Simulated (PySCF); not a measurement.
# CH7BGe: core binding energies at several levels of theory, part 2 of 2

PySCF 2.14.0. Atoms count from 0. The steps go on from the part before.

## Step 9: X-ray photoelectron lines: SCAN, X2C

What the job is given:

```
{"job": {"kind": "xps", "basis": "def2-TZVP"}, "charge": 0, "multiplicity": 1}
B      1.900048    -0.213726    -0.034192
Ge     0.049109     0.640541    -0.335273
C     -1.328964    -0.634418     0.261071
H      2.393640    -0.941184    -0.863846
H      2.501150    -0.051889     1.001974
H     -0.215850     0.970010    -1.821479
H     -0.137336     1.948823     0.465653
H     -1.207635    -0.864034     1.329192
H     -1.269576    -1.570261    -0.311985
H     -2.323675    -0.192112     0.108916
```

Method: delta-SCF UKS SCAN, def2-TZVP on the ionised atom, pcseg-1 elsewhere, spin-free X2C.

Output:

```text
ground state, core basis on atom 0 (B), 107 functions
  cycle   1  E = -2161.02019970  |g| = 3.65e-01
  cycle   2  E = -2160.98038743  |g| = 5.03e-01
  cycle   3  E = -2161.05613383  |g| = 5.90e-02
  cycle   4  E = -2161.05744464  |g| = 1.79e-02
  cycle   5  E = -2161.05755828  |g| = 3.96e-03
  cycle   6  E = -2161.05756244  |g| = 1.15e-03
  cycle   7  E = -2161.05756284  |g| = 2.09e-04
  E(ground) = -2161.19180525 Eh
hole in B 1s of atom 0
  cycle   1  E = -2153.42136083  |g| = 1.12e+00
  cycle   2  E = -2151.57080352  |g| = 1.70e+00
  cycle   3  E = -2153.53239820  |g| = 6.17e-01
  cycle   4  E = -2153.80297124  |g| = 2.01e-01
  cycle   5  E = -2153.82297213  |g| = 9.07e-02
  cycle   6  E = -2153.82817435  |g| = 3.53e-02
  cycle   7  E = -2153.82925377  |g| = 1.43e-02
  cycle   8  E = -2153.82961839  |g| = 1.47e-02
  cycle   9  E = -2153.82987996  |g| = 5.39e-03
  cycle  10  E = -2153.82992783  |g| = 3.61e-03
  cycle  11  E = -2153.82995106  |g| = 1.54e-03
  cycle  12  E = -2153.82996401  |g| = 8.39e-04
  cycle  13  E = -2153.82996550  |g| = 5.02e-04
  cycle  14  E = -2153.82996614  |g| = 4.45e-04
  E(ion) = -2153.96503086 Eh   <S^2> = 0.9814   hole on atom = 1.000   binding energy = 196.651 eV
ground state, core basis on atom 2 (C), 107 functions
  cycle   1  E = -2161.06679933  |g| = 1.90e-02
  cycle   2  E = -2161.06677421  |g| = 1.95e-02
  cycle   3  E = -2161.06690344  |g| = 2.75e-03
  cycle   4  E = -2161.06690527  |g| = 1.59e-03
  cycle   5  E = -2161.06690484  |g| = 3.45e-04
  E(ground) = -2161.19930149 Eh
hole in C 1s of atom 2
  cycle   1  E = -2149.82419467  |g| = 1.47e+00
  cycle   2  E = -2149.26387316  |g| = 1.59e+00
  cycle   3  E = -2150.32206791  |g| = 3.61e-01
  cycle   4  E = -2150.38161383  |g| = 5.61e-02
  cycle   5  E = -2150.38356196  |g| = 1.62e-02
  cycle   6  E = -2150.38375777  |g| = 3.74e-03
  cycle   7  E = -2150.38377154  |g| = 1.74e-03
  cycle   8  E = -2150.38377501  |g| = 5.67e-04
  cycle   9  E = -2150.38377719  |g| = 1.97e-04
  E(ion) = -2150.51560096 Eh   <S^2> = 0.7673   hole on atom = 1.000   binding energy = 290.718 eV
```

Run time: 6.5 s. Hardware: 1 thread of Arm Neoverse V2, shared host; peak memory 0.46 GiB.

Binding energies by hole, beside the orbital energy of the ground state; the difference holds orbital relaxation and, for a density functional, its self-interaction error:

| hole | stands for | environment | ΔSCF (eV) | −ε (eV) | ⟨S²⟩ |
| --- | --- | --- | --- | --- | --- |
| B1s on B0 | B0 | boron bonded to Ge, 2 H | 196.65 (doubtful) | 180.9 | 0.981 |
| C1s on C2 | C2 | methyl carbon bonded to Ge | 290.72 | 273.5 | 0.767 |

Doubtful: the ion did not converge, its hole moved, or its ⟨S²⟩ is well above 0.75.

## Step 10: X-ray photoelectron lines: SCAN, non-relativistic

Same as in step 9 but for these lines:

```diff
@@ -1,2 +1,2 @@
-{"job": {"kind": "xps", "basis": "def2-TZVP"}, "charge": 0, "multiplicity": 1}
+{"job": {"kind": "xps", "x2c": false}, "charge": 0, "multiplicity": 1}
 B      1.900048    -0.213726    -0.034192
```

With the program's defaults for keys left out, this is: delta-SCF UKS SCAN, pcX-2 on the ionised atom, pcseg-1 elsewhere, non-relativistic.

Output:

```text
ground state, core basis on atom 0 (B), 121 functions
  cycle   1  E = -2143.76873785  |g| = 3.92e-01
  cycle   2  E = -2143.72838154  |g| = 5.20e-01
  cycle   3  E = -2143.80804012  |g| = 6.78e-02
  cycle   4  E = -2143.80969760  |g| = 1.95e-02
  cycle   5  E = -2143.80981953  |g| = 3.87e-03
  cycle   6  E = -2143.80982558  |g| = 1.19e-03
  cycle   7  E = -2143.80982819  |g| = 2.45e-04
  E(ground) = -2143.94248725 Eh
hole in B 1s of atom 0
  cycle   1  E = -2136.17583777  |g| = 1.14e+00
  cycle   2  E = -2134.21107483  |g| = 1.92e+00
  cycle   3  E = -2136.37397472  |g| = 5.41e-01
  cycle   4  E = -2136.48689738  |g| = 3.93e-01
  cycle   5  E = -2136.59039885  |g| = 9.41e-02
  cycle   6  E = -2136.59635270  |g| = 5.95e-02
  cycle   7  E = -2136.59893942  |g| = 2.37e-02
  cycle   8  E = -2136.59936723  |g| = 1.33e-02
  cycle   9  E = -2136.59952820  |g| = 7.36e-03
  cycle  10  E = -2136.59958535  |g| = 2.51e-03
  cycle  11  E = -2136.59959837  |g| = 1.17e-03
  cycle  12  E = -2136.59960315  |g| = 6.42e-04
  cycle  13  E = -2136.59960481  |g| = 3.51e-04
  E(ion) = -2136.73213105 Eh   <S^2> = 1.0009   hole on atom = 1.000   binding energy = 196.204 eV
ground state, core basis on atom 2 (C), 121 functions
  cycle   1  E = -2143.81970651  |g| = 4.04e-02
  cycle   2  E = -2143.81968912  |g| = 1.88e-02
  cycle   3  E = -2143.81975892  |g| = 1.25e-02
  cycle   4  E = -2143.81980974  |g| = 2.34e-03
  cycle   5  E = -2143.81981190  |g| = 4.53e-04
  E(ground) = -2143.95002416 Eh
hole in C 1s of atom 2
  cycle   1  E = -2132.58043016  |g| = 1.50e+00
  cycle   2  E = -2131.97105366  |g| = 1.76e+00
  cycle   3  E = -2133.11865110  |g| = 3.02e-01
  cycle   4  E = -2133.15474731  |g| = 6.32e-02
  cycle   5  E = -2133.15657465  |g| = 1.69e-02
  cycle   6  E = -2133.15675506  |g| = 5.81e-03
  cycle   7  E = -2133.15677873  |g| = 1.78e-03
  cycle   8  E = -2133.15678197  |g| = 7.13e-04
  cycle   9  E = -2133.15678262  |g| = 2.32e-04
  E(ion) = -2133.28668209 Eh   <S^2> = 0.7687   hole on atom = 1.000   binding energy = 290.164 eV
```

It took 6.6 s on 1 thread of Arm Neoverse V2, shared host; peak memory 0.46 GiB.

Binding energies by hole, beside the orbital energy of the ground state; the difference holds orbital relaxation and, for a density functional, its self-interaction error:

| hole | stands for | environment | ΔSCF (eV) | −ε (eV) | ⟨S²⟩ |
| --- | --- | --- | --- | --- | --- |
| B1s on B0 | B0 | boron bonded to Ge, 2 H | 196.20 (doubtful) | 180.8 | 1.001 |
| C1s on C2 | C2 | methyl carbon bonded to Ge | 290.16 | 273.5 | 0.769 |

Doubtful: the ion did not converge, its hole moved, or its ⟨S²⟩ is well above 0.75.

## Step 11: What came out

This closing draws on all 2 parts.

| quantity | value |
| --- | --- |
| rotational constants (main isotopes) | 12.00, 5.66, 4.30 GHz |
| C1s binding energies, SCAN/pcX-2 | C2 290.27 eV |
| B1s binding energies, B3LYP/pcX-2 | B0 196.62 eV |
| C1s binding energies, B3LYP/pcX-2 | C2 290.33 eV |
| C1s binding energies, PBE0/pcX-2 | C2 289.78 eV |
| C1s binding energies, PBE/pcX-2 | C2 289.47 eV |
| B1s binding energies, HF/pcX-2 | B0 196.40 eV |
| C1s binding energies, HF/pcX-2 | C2 289.98 eV |
| C1s binding energies, SCAN/pcX-1 | C2 290.27 eV |
| C1s binding energies, SCAN/def2-TZVP | C2 290.72 eV |
| C1s binding energies, SCAN/pcX-2, non-relativistic | C2 290.16 eV |

In words: Over 3 steps the energy fell by 0.192 eV; of the close pairs, B0–H4 changed most, 1.145 to 1.209 Å.
